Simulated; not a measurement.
# NaCaZrNbO6: the cost of one run

Computed with an electronic-structure code (DFT PBE, scalar-relativistic, plane waves, PAW, unless a step's input says otherwise).

## Step 1: The system as given

Symmetry: F-43m, No. 216, cubic system. Conventional cell: a = 8.180 Å, b = 8.180 Å, c = 8.180 Å, α = 90.00°, β = 90.00°, γ = 90.00°. Na (site symmetry -43m) is surrounded by 12 O at 2.89 Å. Ca (site symmetry -43m) has 12 O at 2.89 Å in its first shell of neighbours. Zr (site symmetry -43m) is surrounded by 6 O at 2.09 Å. Nb (site symmetry -43m) is surrounded by 6 O at 2.00 Å. Around O (site symmetry 2mm) lie 1 Nb at 2.00 Å and 1 Zr at 2.09 Å and 2 Na at 2.89 Å and 2 Ca at 2.89 Å.

Structure file:

```
Na Ca Zr Nb O
1.0
     0.00000    4.09009    4.09009
     4.09009    0.00000    4.09009
     4.09009    4.09009    0.00000
Na Ca Zr Nb O
1 1 1 1 6
Direct
  0.25000 0.25000 0.25000
  0.75000 0.75000 0.75000
  0.50000 0.50000 0.50000
  0.00000 0.00000 0.00000
  0.75547 0.24453 0.24453
  0.24453 0.75547 0.75547
  0.75547 0.75547 0.24453
  0.24453 0.24453 0.75547
  0.24453 0.75547 0.24453
  0.75547 0.24453 0.75547
```

The structure comes from the Materials Project (structure only).

## Step 2: The base run

Contents of input.yaml:

```yaml
crystal:
  lattice:
    - [0.0, 4.09008617, 4.09008617]
    - [4.09008617, 0.0, 4.09008617]
    - [4.09008617, 4.09008617, 0.0]
  atoms:
    - { symbol: Na, position: [0.25, 0.25, 0.25] }
    - { symbol: Ca, position: [0.75, 0.75, 0.75] }
    - { symbol: Zr, position: [0.5, 0.5, 0.5] }
    - { symbol: Nb, position: [0.0, 0.0, 0.0] }
    - { symbol: O, position: [0.75546706, 0.24453294, 0.24453294] }
    - { symbol: O, position: [0.24453294, 0.75546706, 0.75546706] }
    - { symbol: O, position: [0.75546706, 0.75546706, 0.24453294] }
    - { symbol: O, position: [0.24453294, 0.24453294, 0.75546706] }
    - { symbol: O, position: [0.24453294, 0.75546706, 0.24453294] }
    - { symbol: O, position: [0.75546706, 0.24453294, 0.75546706] }
basis:
  ecutwfc: 500
  fft_grid_basis: typed
kpoints:
  mp_grid: { grid: [6, 6, 6] }
hamiltonian:
  xc: pbe
  pseudopotentials: { kind: paw }
scf:
  occupations: { method: gaussian, width: 0.05 }
output:
  forces: true
  stress: true
  eigenvalues: true
  bader: true
  write_density: true
  volumetric_format: npy
  elf: true
```

Command:

```console
dft run input.yaml --threads 2 --pin off --max-ram 4096MiB --backend cpu --events-out ev --progress --plain --runs-dir out
```

Q: Estimate wall time and peak memory on 2 threads of Arm Neoverse N1, shared host.

About 71 s, with a peak of 0.52 GiB.
